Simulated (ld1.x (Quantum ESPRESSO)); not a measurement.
# A TM potential for holmium, from input to tests

Task: generate the file, and judge it by its errors in other configurations, its logarithmic derivatives, its ghosts and its cutoff.

Program: ld1.x (Quantum ESPRESSO) 7.5. Reference atom: PBE, scalar-relativistic, spherical and spin-unpolarised. All values are calculated.

## 1. The atom and the settings

The settings as typed:

| Quantity | Value |
| --- | --- |
| element | holmium (Ho, Z = 67) |
| type | norm-conserving Troullier–Martins (Kleinman–Bylander form) |
| frozen core | [Xe] |
| valence charge | 13 |
| reference configuration | 4f10 5d1 6s2 6p0 |
| partial waves | 6s (bound): rc 2.75 bohr; 6p (bound, empty): rc 3.85 bohr; 5d (bound): rc 2.00 bohr; 4f (bound): rc 1.35 bohr |
| local potential | all-electron potential smoothed inside 1.05 bohr (lloc = -1) |
| core correction | a·sin(br)/r model core inside 1.40 bohr |

The outer shells as boxes (Hund's rule for the drawing; the calculation is spin-unpolarised):

```
[Xe] core
4f [↑↓][↑↓][↑↓][↑ ][↑ ][↑ ][↑ ]
5d [↑ ][  ][  ][  ][  ]
6s [↑↓]
6p [  ][  ][  ]
```

An earlier all-electron run gives the scale for the radii.

All-electron outer shells of the reference configuration (PBE, scalar-relativistic, ld1.x):

```
shell  level (eV)  outermost node (bohr)  outermost maximum (bohr)
   5s      -54.41                   0.61                      1.13
   5p      -29.13                   0.66                      1.28
   4f       -9.36                      –                      0.52
   6s       -4.34                   1.52                      3.26
   5d       -2.20                   0.74                      1.91
   6p       -1.33                   1.84                      4.46
```

## 2. The generation run

The input, Ho.in:

```
 &input
   title='Ho', zed=67., rel=1, dft='PBE', iswitch=3,
   config='[Xe] 4f10 5d1 6s2 6p0',
   nld=4, rlderiv=4.20, eminld=-3.0, emaxld=5.0, deld=0.02
 /
 &inputp
   pseudotype=2, tm=.true., lloc=-1, rcloc=1.05,
   nlcc=.true., rcore=1.40,
   file_pseudopw='Ho.UPF', file_wfcaegen='ae.wfc', file_wfcncgen='nc.wfc', file_beta='beta', file_chi='chi'
 /
4
6S  1  0   2.00   0.00  2.75  2.75  0.0
6P  2  1   0.00   0.00  3.85  3.85  0.0
5D  3  2   1.00   0.00  2.00  2.00  0.0
4F  4  3  10.00   0.00  1.35  1.35  0.0
 &test
   configts(1)='4f10 5d1 6s2 6p0'
 /
```

Command:

```bash
$ ld1.x < Ho.in > Ho.out
```

The output, Ho.out (without the banner and most projector matrices):

```text
     Program LD1 v.7.5
     --------------------------- All-electron run ----------------------------

     Ho
     scalar relativistic calculation

     atomic number is 67.00
     dft =PBE   lsd =0 sic =0 latt =0  beta=0.20 tr2=1.0E-14
     Exchange-correlation= PBE
                           (   1   4   3   4   0   0   0)
     mesh =1265 r(mesh) =  99.01857 a.u. xmin = -7.00 dx = 0.01250
     1 Ry =  13.60569312 eV, c = 137.03599908

     n l     nl                  e(Ry)          e(Ha)          e(eV)
     1 0     1S 1( 2.00)     -4079.7304     -2039.8652    -55507.5593
     2 0     2S 1( 2.00)      -682.8328      -341.4164     -9290.4134
     2 1     2P 1( 6.00)      -604.9289      -302.4644     -8230.4766
     3 0     3S 1( 2.00)      -152.9671       -76.4836     -2081.2237
     3 1     3P 1( 6.00)      -129.1660       -64.5830     -1757.3929
     4 0     4S 1( 2.00)       -30.6541       -15.3270      -417.0697
     4 1     4P 1( 6.00)       -22.8133       -11.4067      -310.3913
     3 2     3D 1(10.00)       -98.9853       -49.4927     -1346.7642
     5 0     5S 1( 2.00)        -3.9990        -1.9995       -54.4088
     5 1     5P 1( 6.00)        -2.1413        -1.0706       -29.1337
     4 2     4D 1(10.00)       -12.2248        -6.1124      -166.3266
     4 3     4F 1(10.00)        -0.6878        -0.3439        -9.3576
     5 2     5D 1( 1.00)        -0.1616        -0.0808        -2.1989
     6 0     6S 1( 2.00)        -0.3188        -0.1594        -4.3375
     6 1     6P 1( 0.00)        -0.0979        -0.0490        -1.3323

     final scf error:  6.5E-15 reached in  26 iterations

     Etot =  -25232.365668 Ry,  -12616.182834 Ha, -343303.824040 eV

     Ekin =   27292.049690 Ry,   13646.024845 Ha,  371327.252785 eV
     Encl =  -61808.566563 Ry,  -30904.283282 Ha, -840948.389033 eV
     Eh   =    9823.892447 Ry,    4911.946224 Ha,  133660.865908 eV
     Exc  =    -539.741242 Ry,    -269.870621 Ha,   -7343.553700 eV

     normalization and overlap integrals

     s(1S/1S) =  1.000000  <r> =   0.0207  <r2> =    0.0006  r(max) =   0.0132
     s(2S/2S) =  1.000000  <r> =   0.0881  <r2> =    0.0092  r(max) =   0.0749
     s(2P/2P) =  1.000000  <r> =   0.0781  <r2> =    0.0074  r(max) =   0.0605
     s(3S/3S) =  1.000000  <r> =   0.2299  <r2> =    0.0604  r(max) =   0.2113
     s(3P/3P) =  1.000000  <r> =   0.2289  <r2> =    0.0607  r(max) =   0.2086
     s(4S/4S) =  1.000000  <r> =   0.5183  <r2> =    0.3032  r(max) =   0.4821
     s(4P/4P) =  1.000000  <r> =   0.5493  <r2> =    0.3432  r(max) =   0.5068
     s(3D/3D) =  1.000000  <r> =   0.2079  <r2> =    0.0507  r(max) =   0.1687
     s(5S/5S) =  1.000000  <r> =   1.2584  <r2> =    1.7826  r(max) =   1.1278
     s(5P/5P) =  1.000000  <r> =   1.4840  <r2> =    2.5069  r(max) =   1.2780
     s(4D/4D) =  1.000000  <r> =   0.5944  <r2> =    0.4100  r(max) =   0.5196
     s(4F/4F) =  1.000000  <r> =   0.7963  <r2> =    0.8399  r(max) =   0.5196
     s(5D/5D) =  1.000000  <r> =   2.8611  <r2> =   10.3177  r(max) =   1.9066
     s(6S/6S) =  1.000000  <r> =   3.8367  <r2> =   16.7709  r(max) =   3.2635
     s(6P/6P) =  1.000000  <r> =   5.5284  <r2> =   35.4447  r(max) =   4.4607

     ------------------------ End of All-electron run ------------------------

     --------------------- Generating NC pseudopotential ---------------------

      Generating local potential from pseudized AE potential:
      Matching radius rcloc =   1.0500

      Local pseudo, rcloc= 1.046 Estimated cut-off energy=    22.61 Ry

      Computing core charge for nlcc:

       r > 1.41 : true rho core
       r < 1.41 : rho core = a sin(br)/r    a=   7.47  b=   1.70

      Integrated core pseudo-charge :  10.07

      Wfc   6S  rcut= 2.774  Using Troullier-Martins method

      Wfc   6P  rcut= 3.839  Using Troullier-Martins method

      Wfc   5D  rcut= 2.004  Using Troullier-Martins method

      Wfc   4F  rcut= 1.344  Using Troullier-Martins method

     ------------------- End of pseudopotential generation -------------------

     [... the all-electron block is printed once more ...]


     Computing logarithmic derivative in   4.21680
     Computing logarithmic derivative in   4.21680
     Computing the partial wave expansion
     R is outside the sphere for l=    0 j= 0.00
     R is outside the sphere for l=    1 j= 0.00
     R is outside the sphere for l=    2 j= 0.00
     R is outside the sphere for l=    3 j= 0.00

     ---------------------- Testing the pseudopotential ----------------------

     Ho
     scalar relativistic calculation

     atomic number is 67.00   valence charge is 13.00
     dft =PBE   lsd =0 sic =0 latt =0  beta=0.20 tr2=1.0E-14
     mesh =1265 r(mesh) =  99.01857 xmin = -7.00 dx = 0.01250

     n l     nl             e AE (Ry)        e PS (Ry)    De AE-PS (Ry)
     4 3     4F   1(10.00)       -0.68777       -0.68777        0.00000
     3 2     5D   1( 1.00)       -0.16162       -0.16162       -0.00000
     1 0     6S   1( 2.00)       -0.31880       -0.31880        0.00000
     2 1     6P   1( 0.00)       -0.09792       -0.09792       -0.00000

     eps = 1.2E-16  iter =  6

     Etot =  -25232.365668 Ry,  -12616.182834 Ha, -343303.824040 eV
     Etotps =  -147.097770 Ry,     -73.548885 Ha,   -2001.367121 eV

     Ekin =     320.634983 Ry,     160.317491 Ha,    4362.461178 eV
     Encl =    -456.176278 Ry,    -228.088139 Ha,   -6206.594446 eV
     Ehrt =     131.647000 Ry,      65.823500 Ha,    1791.148682 eV
     Ecxc =     -37.075614 Ry,     -18.537807 Ha,    -504.439428 eV
     (Ecc =     -11.752118 Ry,      -5.876059 Ha,    -159.895712 eV)
     Epseu=    -106.127861 Ry,     -53.063930 Ha,   -1443.943107 eV

     ---------------------- End of pseudopotential test ----------------------
```

Wall time 2.3 s (1 thread of Neoverse-V1, shared host). This counts the later configuration tests of the new file too.

Partial waves on a coarse radial grid (AE all-electron, PS pseudo):

```tsv
r (bohr)	5d AE	5d PS
0.192	0.1013	0.0042
0.385	-0.2266	0.0315
0.578	-0.1834	0.0959
0.770	0.0357	0.1949
0.962	0.2505	0.3129
1.155	0.4119	0.4275
1.348	0.5171	0.5184
1.540	0.5771	0.5766
1.732	0.6050	0.6049
1.925	0.6111	0.6111
2.118	0.6030	0.6030
2.310	0.5863	0.5863
2.502	0.5645	0.5645
2.695	0.5399	0.5399
2.888	0.5141	0.5141
3.080	0.4881	0.4881
3.272	0.4621	0.4621
3.465	0.4363	0.4363
3.658	0.4110	0.4110
3.850	0.3864	0.3864
4.043	0.3624	0.3624
4.235	0.3394	0.3394
4.428	0.3171	0.3171
4.620	0.2960	0.2960
4.812	0.2759	0.2759
5.005	0.2567	0.2567
```

## 3. Transferability test

The input, Ho.test.in:

```
 &input
   title='Ho', zed=67., rel=1, dft='PBE', iswitch=2,
   config='[Xe] 4f10 5d1 6s2 6p0'
 /
 &test
   file_pseudo='Ho.UPF', nconf=8,
   configts(1)='4f10 5d1 6s2 6p0',
   configts(2)='4f11 5d0 6s2 6p0',
   configts(3)='4f11 5d0 6s1 6p0',
   configts(4)='4f11 5d0 6s0 6p0',
   configts(5)='4f10 5d0 6s0 6p0',
   configts(6)='4f10 5d1 6s1 6p0',
   configts(7)='4f11 5d0 6s1 6p1',
   configts(8)='4f11 5d0 6s0 6p1'
 /
```

Command:

```bash
$ ld1.x < Ho.test.in > Ho.test.out
```

Ho.test.out, the pseudopotential blocks, each with the warnings that came before it:

```text
     ---------------------- Testing the pseudopotential ----------------------

     Ho
     scalar relativistic calculation

     atomic number is 67.00   valence charge is 13.00
     dft =PBE   lsd =0 sic =0 latt =0  beta=0.20 tr2=1.0E-14
     mesh =1265 r(mesh) =  99.01857 xmin = -7.00 dx = 0.01250

     n l     nl             e AE (Ry)        e PS (Ry)    De AE-PS (Ry)
     4 3     4F   1(10.00)       -0.68777       -0.68777        0.00000
     3 2     5D   1( 1.00)       -0.16162       -0.16162       -0.00000
     1 0     6S   1( 2.00)       -0.31880       -0.31880        0.00000
     2 1     6P   1( 0.00)       -0.09792       -0.09792       -0.00000

     eps = 4.1E-15  iter =  8

     Etot =  -25232.365668 Ry,  -12616.182834 Ha, -343303.824040 eV
     Etotps =  -147.097772 Ry,     -73.548886 Ha,   -2001.367143 eV

     Ekin =     320.634980 Ry,     160.317490 Ha,    4362.461142 eV
     Encl =    -456.176278 Ry,    -228.088139 Ha,   -6206.594450 eV
     Ehrt =     131.647001 Ry,      65.823500 Ha,    1791.148692 eV
     Ecxc =     -37.075614 Ry,     -18.537807 Ha,    -504.439428 eV
     (Ecc =     -11.752118 Ry,      -5.876059 Ha,    -159.895712 eV)
     Epseu=    -106.127860 Ry,     -53.063930 Ha,   -1443.943097 eV

     ---------------------- End of pseudopotential test ----------------------

     BEWARE! Errors in PS-KS equations
     Warning: n=1, l=0 expected 0 nodes, found 1
     Warning: n=2, l=1 expected 0 nodes, found 5
     Warning: n=3, l=2 expected 0 nodes, found 3
     ---------------------- Testing the pseudopotential ----------------------

     Ho
     [...]
     n l     nl             e AE (Ry)        e PS (Ry)    De AE-PS (Ry)
     4 3     4F   1(11.00)       -0.23094       -0.00000       -0.23094  !
     3 2     5D   1( 0.00)       -0.07655       -0.07655        0.00000
     1 0     6S   1( 2.00)       -0.27842       -0.32107        0.04266  !
     2 1     6P   1( 0.00)       -0.08425       -0.08425        0.00000

     eps = 5.9E-15  iter = 41

     Etot =  -25232.704068 Ry,  -12616.352034 Ha, -343308.428208 eV
     Etotps =   -12.394263 Ry,      -6.197131 Ha,    -168.632538 eV
     dEtot_ae =      -0.338400 Ry
     dEtot_ps =     134.703509 Ry,   Delta E=    -135.041909 Ry

     [...]
     ---------------------- End of pseudopotential test ----------------------

     ---------------------- Testing the pseudopotential ----------------------

     Ho
     [...]
     n l     nl             e AE (Ry)        e PS (Ry)    De AE-PS (Ry)
     4 3     4F   1(11.00)       -0.70925       -0.62077       -0.08849  !
     3 2     5D   1( 0.00)       -0.49731       -0.48126       -0.01604  !
     1 0     6S   1( 1.00)       -0.65789       -0.66175        0.00386
     2 1     6P   1( 0.00)       -0.40079       -0.40759        0.00681  !

     eps = 9.3E-15  iter = 12

     Etot =  -25232.240386 Ry,  -12616.120193 Ha, -343302.119493 eV
     Etotps =  -146.926078 Ry,     -73.463039 Ha,   -1999.031131 eV
     dEtot_ae =       0.125282 Ry
     dEtot_ps =       0.171694 Ry,   Delta E=      -0.046412 Ry

     [...]
     ---------------------- End of pseudopotential test ----------------------

     ---------------------- Testing the pseudopotential ----------------------

     Ho
     [...]
     n l     nl             e AE (Ry)        e PS (Ry)    De AE-PS (Ry)
     4 3     4F   1(11.00)       -1.26996       -1.17905       -0.09091  !
     3 2     5D   1( 0.00)       -0.99377       -0.97776       -0.01601  !
     1 0     6S   1( 0.00)       -1.08035       -1.08906        0.00871  !
     2 1     6P   1( 0.00)       -0.75086       -0.75086        0.00000

     eps = 9.3E-15  iter = 12

     Etot =  -25231.372311 Ry,  -12615.686156 Ha, -343290.308738 eV
     Etotps =  -146.052601 Ry,     -73.026301 Ha,   -1987.146873 eV
     dEtot_ae =       0.993356 Ry
     dEtot_ps =       1.045171 Ry,   Delta E=      -0.051814 Ry

     [...]
     ---------------------- End of pseudopotential test ----------------------

     ---------------------- Testing the pseudopotential ----------------------

     Ho
     [...]
     n l     nl             e AE (Ry)        e PS (Ry)    De AE-PS (Ry)
     4 3     4F   1(10.00)       -2.57904       -2.63042        0.05139  !
     3 2     5D   1( 0.00)       -1.83203       -1.86412        0.03209  !
     1 0     6S   1( 0.00)       -1.71921       -1.73973        0.02052  !
     2 1     6P   1( 0.00)       -1.29305       -1.29305        0.00000

     eps = 3.4E-16  iter =  7

     Etot =  -25229.464161 Ry,  -12614.732080 Ha, -343264.347028 eV
     Etotps =  -144.177063 Ry,     -72.088532 Ha,   -1961.628878 eV
     dEtot_ae =       2.901507 Ry
     dEtot_ps =       2.920709 Ry,   Delta E=      -0.019202 Ry

     [...]
     ---------------------- End of pseudopotential test ----------------------

     ---------------------- Testing the pseudopotential ----------------------

     Ho
     [...]
     n l     nl             e AE (Ry)        e PS (Ry)    De AE-PS (Ry)
     4 3     4F   1(10.00)       -1.16614       -1.16071       -0.00543  !
     3 2     5D   1( 1.00)       -0.60243       -0.60244        0.00001
     1 0     6S   1( 1.00)       -0.71046       -0.71130        0.00085
     2 1     6P   1( 0.00)       -0.43038       -0.43038        0.00000

     eps = 2.3E-16  iter =  9

     Etot =  -25231.855500 Ry,  -12615.927750 Ha, -343296.882852 eV
     Etotps =  -146.587138 Ry,     -73.293569 Ha,   -1994.419612 eV
     dEtot_ae =       0.510168 Ry
     dEtot_ps =       0.510634 Ry,   Delta E=      -0.000466 Ry

     [...]
     ---------------------- End of pseudopotential test ----------------------

     BEWARE! Errors in PS-KS equations
     ---------------------- Testing the pseudopotential ----------------------

     Ho
     [...]
     n l     nl             e AE (Ry)        e PS (Ry)    De AE-PS (Ry)
     4 3     4F   1(11.00)       -0.33896       -0.03037       -0.30859  !
     3 2     5D   1( 0.00)       -0.15349       -0.15349        0.00000
     1 0     6S   1( 1.00)       -0.33915       -0.72467        0.38553  !
     2 1     6P   1( 1.00)       -0.13161       -0.25802        0.12642  !

     eps = 4.5E-19  iter = 21

     Etot =  -25232.503211 Ry,  -12616.251605 Ha, -343305.695409 eV
     Etotps =   -13.068859 Ry,      -6.534430 Ha,    -177.810889 eV
     dEtot_ae =      -0.137543 Ry
     dEtot_ps =     134.028913 Ry,   Delta E=    -134.166456 Ry

     [...]
     ---------------------- End of pseudopotential test ----------------------

     ---------------------- Testing the pseudopotential ----------------------

     Ho
     [...]
     n l     nl             e AE (Ry)        e PS (Ry)    De AE-PS (Ry)
     4 3     4F   1(11.00)       -0.81097       -0.72394       -0.08703  !
     3 2     5D   1( 0.00)       -0.57460       -0.55782       -0.01678  !
     1 0     6S   1( 0.00)       -0.71654       -0.71961        0.00306
     2 1     6P   1( 1.00)       -0.45480       -0.45945        0.00465

     eps = 4.6E-15  iter = 14

     Etot =  -25231.980809 Ry,  -12615.990404 Ha, -343298.587770 eV
     Etotps =  -146.668681 Ry,     -73.334341 Ha,   -1995.529065 eV
     dEtot_ae =       0.384859 Ry
     dEtot_ps =       0.429091 Ry,   Delta E=      -0.044232 Ry

     [...]
     ---------------------- End of pseudopotential test ----------------------
```

2 tests gave no usable energy difference (4f11 5d0 6s2 6p0; 4f11 5d0 6s1 6p1).

Energies count from the reference configuration 4f10 5d1 6s2 6p0; the error is all-electron less pseudo.

```tsv
valence configuration	charge	ΔE all-electron (eV)	error AE − PS (meV)
4f11 5d0 6s1 6p0	+1	1.705	-631
4f11 5d0 6s0 6p0	+2	13.515	-705
4f10 5d0 6s0 6p0	+3	39.477	-261
4f10 5d1 6s1 6p0	+1	6.941	-6.3
4f11 5d0 6s0 6p1	+1	5.236	-602
```

## 4. Does it scatter like the atom?

Taken from the files of the generation run. The phase is arctan(r·u′/u) with u = r·R, unwrapped, with energies in Ry. A pole is an energy at which the radial function vanishes at the test radius. The pseudo phase is shifted by a multiple of π to meet the all-electron one at the reference energy. Levels narrower than the energy grid can be missing from the poles. The last column is the largest difference on the grid between −1 and +1 Ry.

```tsv
channel	radius (bohr)	reference (Ry)	poles AE	poles PS	window around the reference with phases within 0.05 rad (Ry)	largest difference near zero (rad)
s	4.22	-0.32	0.20, 3.38	0.20, 2.88	below 1.1	0.018
p	4.22	-0.10	-2.13, 0.87, 4.29	0.25, 1.04, 4.53	-2.1 to 0.1	3.097
d	4.22	-0.16	-0.01, 2.17	-0.01, 2.14	below 3.2	0.024
f	4.22	-0.69	-0.69, 1.64, 4.29	-0.69, 1.65, 4.37	below 2.6	0.008
```

Phases (rad) along the scan:

```tsv
E (Ry)	p AE	p PS	d AE	d PS
-3.00	1.425	-1.716	1.432	1.432
-2.52	1.408	-1.731	1.419	1.419
-2.04	-1.738	-1.752	1.401	1.401
-1.56	-1.780	-1.785	1.375	1.375
-1.08	-1.837	-1.842	1.330	1.330
-0.60	-1.976	-1.982	1.214	1.214
-0.12	-2.818	-2.818	-1.260	-1.260
0.36	-4.472	-7.406	-1.871	-1.872
0.84	-4.705	-7.802	-2.882	-2.905
1.32	-4.818	-7.912	-4.423	-4.431
1.80	-4.969	-8.015	-4.638	-4.643
2.28	-5.713	-8.253	-4.729	-4.736
2.76	-7.488	-10.061	-4.806	-4.819
3.24	-7.719	-10.779	-4.927	-4.978
3.72	-7.799	-10.906	-5.521	-6.404
4.20	-7.846	-10.966	-7.482	-7.630
4.68	-7.885	-11.008	-7.717	-7.770
```

## 5. Cutoff and ghost test in a Bessel basis

This step uses the generator's waves and projectors in a separate script. Basis: spherical Bessel functions vanishing at 20 bohr, q² up to the cutoff; potential fixed at the reference.

All-electron valence levels (Ry): 6s -0.3188, 6p -0.0979, 5d -0.1616, 4f -0.6878. The lowest levels of each channel (Ry) by cutoff; the last column sums, over occupied levels, occupation times the distance from the level at 400 Ry. A positive value at high cutoff is not a bound level.

```tsv
cutoff (Ry)	s #1	s #2	s #3	p #1	p #2	d #1	f #1	Σ f·Δε (mRy)
8	-11.3173	-0.3173	-0.0018	-2.0022	-0.0979	-0.0951	0.0970	7917.0
15	-17.8515	-0.3187	-0.0019	-6.3137	-0.0979	-0.1534	0.0970	7855.9
25	-22.4444	-0.3188	-0.0191	-9.9270	-0.0979	-0.1615	0.0970	7847.5
40	-25.5148	-1.8597	-0.3188	-12.5759	-0.0979	-0.1616	0.0970	7847.4
55	-26.4342	-2.9176	-0.3188	-13.7312	-0.0979	-0.1616	0.0970	7847.3
90	-26.8641	-3.7094	-0.3188	-14.3623	-0.0979	-0.1616	0.0970	7847.1
120	-26.8970	-3.8116	-0.3188	-14.4229	-0.0979	-0.1616	-0.1248	5629.7
180	-26.9017	-3.8303	-0.3188	-14.4302	-0.0979	-0.1616	-0.6628	249.9
230	-26.9018	-3.8307	-0.3188	-14.4304	-0.0979	-0.1616	-0.6871	6.7
260	-26.9018	-3.8307	-0.3188	-14.4304	-0.0979	-0.1616	-0.6873	4.8
400	-26.9018	-3.8307	-0.3188	-14.4304	-0.0979	-0.1616	-0.6877	0.0
```

The sum stays within 10 mRy from 230 Ry and within 1 mRy only somewhere over 300 Ry. The sum leaves out empty levels, which can need more. Ghost test: ghost states, bound below the all-electron valence or empty levels of the same l: s at -366.0 eV, p at -196.3 eV, s at -52.1 eV.

## 6. What came out

| quantity | value |
| --- | --- |
| cutoffs for 10 and 1 mRy, occupied levels | 230 Ry and over 300 Ry |
| bound ghosts | s at -366.02 eV, p at -196.34 eV, s at -52.12 eV |
| largest test error (AE − PS) | -705 meV, for 4f11 5d0 6s0 6p0 (2 tests unsolved) |
| largest phase difference near zero energy, channels read | 3.097 rad |

In words: A bound ghost (s, p) makes it unfit for use: electrons can fall into a state that the atom doesn't have. Close by lies the frozen 5s level (-54.4 eV). The worst unpolarised test, 4f11 5d0 6s0 6p0, is off by 705 meV on 13.5 eV; by total energies transferability rates as poor. Of the tests 2 gave no usable energy difference, which is a warning in itself. It counts as very hard, with 230 Ry needed at the looser tolerance. The tighter tolerance needs over 300 Ry, and converged work needs a cutoff nearer that. The slowest occupied level is 4f: taken alone it needs 230 Ry to come within 1 mRy, against 21 Ry for 5d. Of the channels read, p scatters worst near zero energy, by up to 3.10 rad. A step near π is an extra or missing state, not a misfit of shape. The pseudo curves have a pole with no partner nearby in the atom's: p at 0.25 Ry. At positive energy that is a spurious or a displaced resonance.
